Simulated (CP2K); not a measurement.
# PM3 run of CH6O3Sn (SMILES C[Sn](O)(O)O)

Aim: the vertical ionisation energy of CH6O3Sn at PM3, from 2 runs. 

The calculation is run with CP2K 2026.2.

4 further runs of the same task are left out: 2 that didn't finish, 2 set aside as unsound or not needed.

## (1) The system as given

CH6O3Sn has 11 atoms, charge 0, and is taken as a singlet. As SMILES, `C[Sn](O)(O)O`. The shape is that of a PBE0-D4/def2-TZVP optimisation. This is one conformer, not always the lowest.

Bond lengths: C1–Sn2 2.109 Å, Sn2–O3 1.959 Å, Sn2–O4 1.959 Å, Sn2–O5 1.959 Å, C1–H6 1.089 Å, C1–H7 1.089 Å, C1–H8 1.089 Å, O3–H9 0.961 Å, O4–H10 0.961 Å, O5–H11 0.961 Å. Some angles: C1–Sn2–O3 112.6°, C1–Sn2–O4 112.6°, C1–Sn2–O5 112.6°, O3–Sn2–O4 106.2°, O3–Sn2–O5 106.2°, O4–Sn2–O5 106.2°, Sn2–C1–H6 109.0°, Sn2–C1–H7 109.1°, Sn2–C1–H8 109.0°, Sn2–O3–H9 111.8°.

## (2) A single-point energy at PM3

File mol.inp:

```
&GLOBAL
  PROJECT_NAME mol
  RUN_TYPE ENERGY
  PRINT_LEVEL MEDIUM
&END GLOBAL

&FORCE_EVAL
  METHOD QS
  &DFT
    &QS
      METHOD PM3
      EPS_DEFAULT 1.0E-10
      &SE
        &COULOMB
          CUTOFF [angstrom] 50
          RC_RANGE [angstrom] 0
        &END COULOMB
        &EXCHANGE
          CUTOFF [angstrom] 50
          RC_RANGE [angstrom] 0
        &END EXCHANGE
      &END SE
    &END QS
    &POISSON
      PERIODIC NONE
      POISSON_SOLVER ANALYTIC
    &END POISSON
    &SCF
      SCF_GUESS ATOMIC
      EPS_SCF 1.0E-07
      MAX_SCF 100
      &DIAGONALIZATION
        ALGORITHM STANDARD
      &END DIAGONALIZATION
      &MIXING
        METHOD DIRECT_P_MIXING
        ALPHA 0.4
      &END MIXING
    &END SCF
    &PRINT
      &MOMENTS
        PERIODIC F
        REFERENCE COM
        MAX_MOMENT 1
      &END MOMENTS
      &MO ON
        ENERGIES T
        OCCUPATION_NUMBERS T
        NDIGITS 6
        &EACH
          QS_SCF 0
        &END EACH
        ADD_LAST NUMERIC
      &END MO
      &HIRSHFELD OFF
      &END HIRSHFELD
    &END PRINT
  &END DFT
  &SUBSYS
    &CELL
      ABC 12.6 11.9 11.5
      PERIODIC NONE
    &END CELL
    &COORD
      C     -1.634780     0.821450     0.161210
      Sn     0.242220    -0.121540    -0.023890
      O      0.658370    -1.274060     1.505120
      O      1.718000     1.160190    -0.160160
      O      0.358560    -1.259930    -1.614460
      H     -1.512400     1.751180     0.714920
      H     -2.026840     1.031120    -0.832930
      H     -2.314250     0.158830     0.695300
      H      1.532360    -1.093390     1.861260
      H      2.293460     0.964390    -0.904370
      H      0.685300    -2.138250    -1.402000
    &END COORD
    &TOPOLOGY
      &CENTER_COORDINATES
      &END CENTER_COORDINATES
    &END TOPOLOGY
  &END SUBSYS
&END FORCE_EVAL
```

Command:

```console
$ OMP_NUM_THREADS=1 cp2k.psmp -i mol.inp -o mol.out
```

What it wrote, cut to the lines that bear on the results:

```text
CP2K| version string:                                       CP2K version 2026.2
[...]
 GLOBAL| Method name                                                        CP2K
[...]
 GLOBAL| Run type                                                         ENERGY
[...]
                             - Atoms:                                         11
[...]
                             - Spherical basis functions:                     26
[...]
 Number of electrons:                                                         32
[...]
     1 P_Mix/Diag. 0.40E+00    0.0     0.75975959       -36.2907741257 -3.63E+01
[...]
    17 DIIS/Diag.  0.83E-07    0.0     0.00000009       -43.1839896339 -6.18E-13
  *** SCF run converged in    17 steps ***
  Core-core repulsion energy [eV]:                           2234.94214421601191
  Core Hamiltonian energy [eV]:                             -1940.42797451099432
  Two-electron integral energy [eV]:                        -2939.22057618064218
  Electronic energy [eV]:                                   -3410.03826260131564
  Total energy [eV]:                                        -1175.09611838530350
  Atomic reference energy [eV]:                              1168.42992648409404
  Heat of formation [kcal/mol]:                              -153.72604937414229
[...]
 SE_DIPOLE| Moment [Debye]          0.05108456      -0.02466218      -0.00409142
 SE_DIPOLE| Derivative [a.u.]       0.00000000       0.00000000       0.00000000
 ENERGY| Total FORCE_EVAL ( QS ) energy [hartree]            -43.183989633889070
[...]
```

Run time: 2 s. Hardware: 1 thread of Intel Xeon at 2.70GHz, shared host; peak memory 0.18 GiB.

## (3) The doublet cation

File run.inp:

```
&GLOBAL
  PROJECT run
  RUN_TYPE ENERGY
  PRINT_LEVEL MEDIUM
&END GLOBAL

&FORCE_EVAL
  METHOD QUICKSTEP
  &DFT
    CHARGE 1
    MULTIPLICITY 2
    UKS T
    ! Quickstep
    &QS
      METHOD PM3
      EPS_DEFAULT 1.0E-10
      &SE
        &COULOMB
          CUTOFF [angstrom] 50
          RC_RANGE [angstrom] 0
        &END COULOMB
        &EXCHANGE
          CUTOFF [angstrom] 50
          RC_RANGE [angstrom] 0
        &END EXCHANGE
      &END SE
    &END QS
    &POISSON
      PERIODIC NONE
      POISSON_SOLVER ANALYTIC
    &END POISSON
    &SCF
      SCF_GUESS ATOMIC
      EPS_SCF 1.0E-07
      MAX_SCF 100
      &DIAGONALIZATION
        ALGORITHM STANDARD
      &END DIAGONALIZATION
      &MIXING
        METHOD DIRECT_P_MIXING
        ALPHA 0.4
      &END MIXING
    &END SCF
    ! extra output
    &PRINT
      &MOMENTS
        PERIODIC F
        REFERENCE COM
        MAX_MOMENT 1
      &END MOMENTS
      &MO ON
        ENERGIES T
        OCCUPATION_NUMBERS T
        NDIGITS 6
        &EACH
          QS_SCF 0
        &END EACH
        ADD_LAST NUMERIC
      &END MO
      &HIRSHFELD OFF
      &END HIRSHFELD
    &END PRINT
  &END DFT
  ! atoms, cell and kinds
  &SUBSYS
    ! box in angstrom
    &CELL
      ABC 12.6 11.9 11.5
      PERIODIC NONE
    &END CELL
    &COORD
      C     -1.634780     0.821450     0.161210
      Sn     0.242220    -0.121540    -0.023890
      O      0.658370    -1.274060     1.505120
      O      1.718000     1.160190    -0.160160
      O      0.358560    -1.259930    -1.614460
      H     -1.512400     1.751180     0.714920
      H     -2.026840     1.031120    -0.832930
      H     -2.314250     0.158830     0.695300
      H      1.532360    -1.093390     1.861260
      H      2.293460     0.964390    -0.904370
      H      0.685300    -2.138250    -1.402000
    &END COORD
    &TOPOLOGY
      &CENTER_COORDINATES
      &END CENTER_COORDINATES
    &END TOPOLOGY
  &END SUBSYS
&END FORCE_EVAL
```

Command:

```console
$ OMP_NUM_THREADS=1 cp2k.psmp -i run.inp > run.out 2>&1
```

What it wrote, cut to the lines that bear on the results:

```text
CP2K| version string:                                       CP2K version 2026.2
[...]
 GLOBAL| Method name                                                        CP2K
[...]
 GLOBAL| Run type                                                         ENERGY
[...]
                             - Atoms:                                         11
[...]
                             - Spherical basis functions:                     26
[...]
 Number of electrons:                                                         16
[...]
     1 P_Mix/Diag. 0.40E+00    0.0     0.38486258       -35.7890659409 -3.58E+01
[...]
    98 DIIS/Diag.  0.36E-07    0.0     0.00000010       -42.7816275458  0.00E+00
  *** SCF run converged in    98 steps ***
  Core-core repulsion energy [eV]:                           2234.94214421601191
  Core Hamiltonian energy [eV]:                             -1897.31968120909914
  Two-electron integral energy [eV]:                        -3003.53950432671763
  Electronic energy [eV]:                                   -3399.08943337245773
  Total energy [eV]:                                        -1164.14728915644582
  Atomic reference energy [eV]:                              1168.42992648409404
  Heat of formation [kcal/mol]:                                98.75997076564303
[...]
 SE_DIPOLE| Moment [Debye]          2.38084629      -1.19559071      -0.23223128
 SE_DIPOLE| Derivative [a.u.]       0.00000000       0.00000000       0.00000000
 ENERGY| Total FORCE_EVAL ( QS ) energy [hartree]            -42.781627545780140
[...]
```

Run time: 2.1 s. Hardware: 1 thread of Intel Xeon at 2.70GHz, shared host; peak memory 0.19 GiB.

## (4) Results

Level: PM3.

| quantity | value |
| --- | --- |
| singlet CH6O3Sn: total energy | -43.18399 Eh |
| singlet CH6O3Sn: dipole moment | 0.06 D |
| singlet CH6O3Sn: HOMO energy | -11.33 eV |
| singlet CH6O3Sn: heat of formation | -153.7 kcal/mol |
| doublet cation: total energy | -42.78163 Eh |
| doublet cation: HOMO energy (highest over α and β) | -16.95 eV |
| doublet cation: heat of formation | 98.8 kcal/mol |
| vertical ionisation energy (to the doublet cation) | 10.949 eV |

In words: Removing an electron at fixed nuclei costs 10.95 eV (252 kcal/mol).
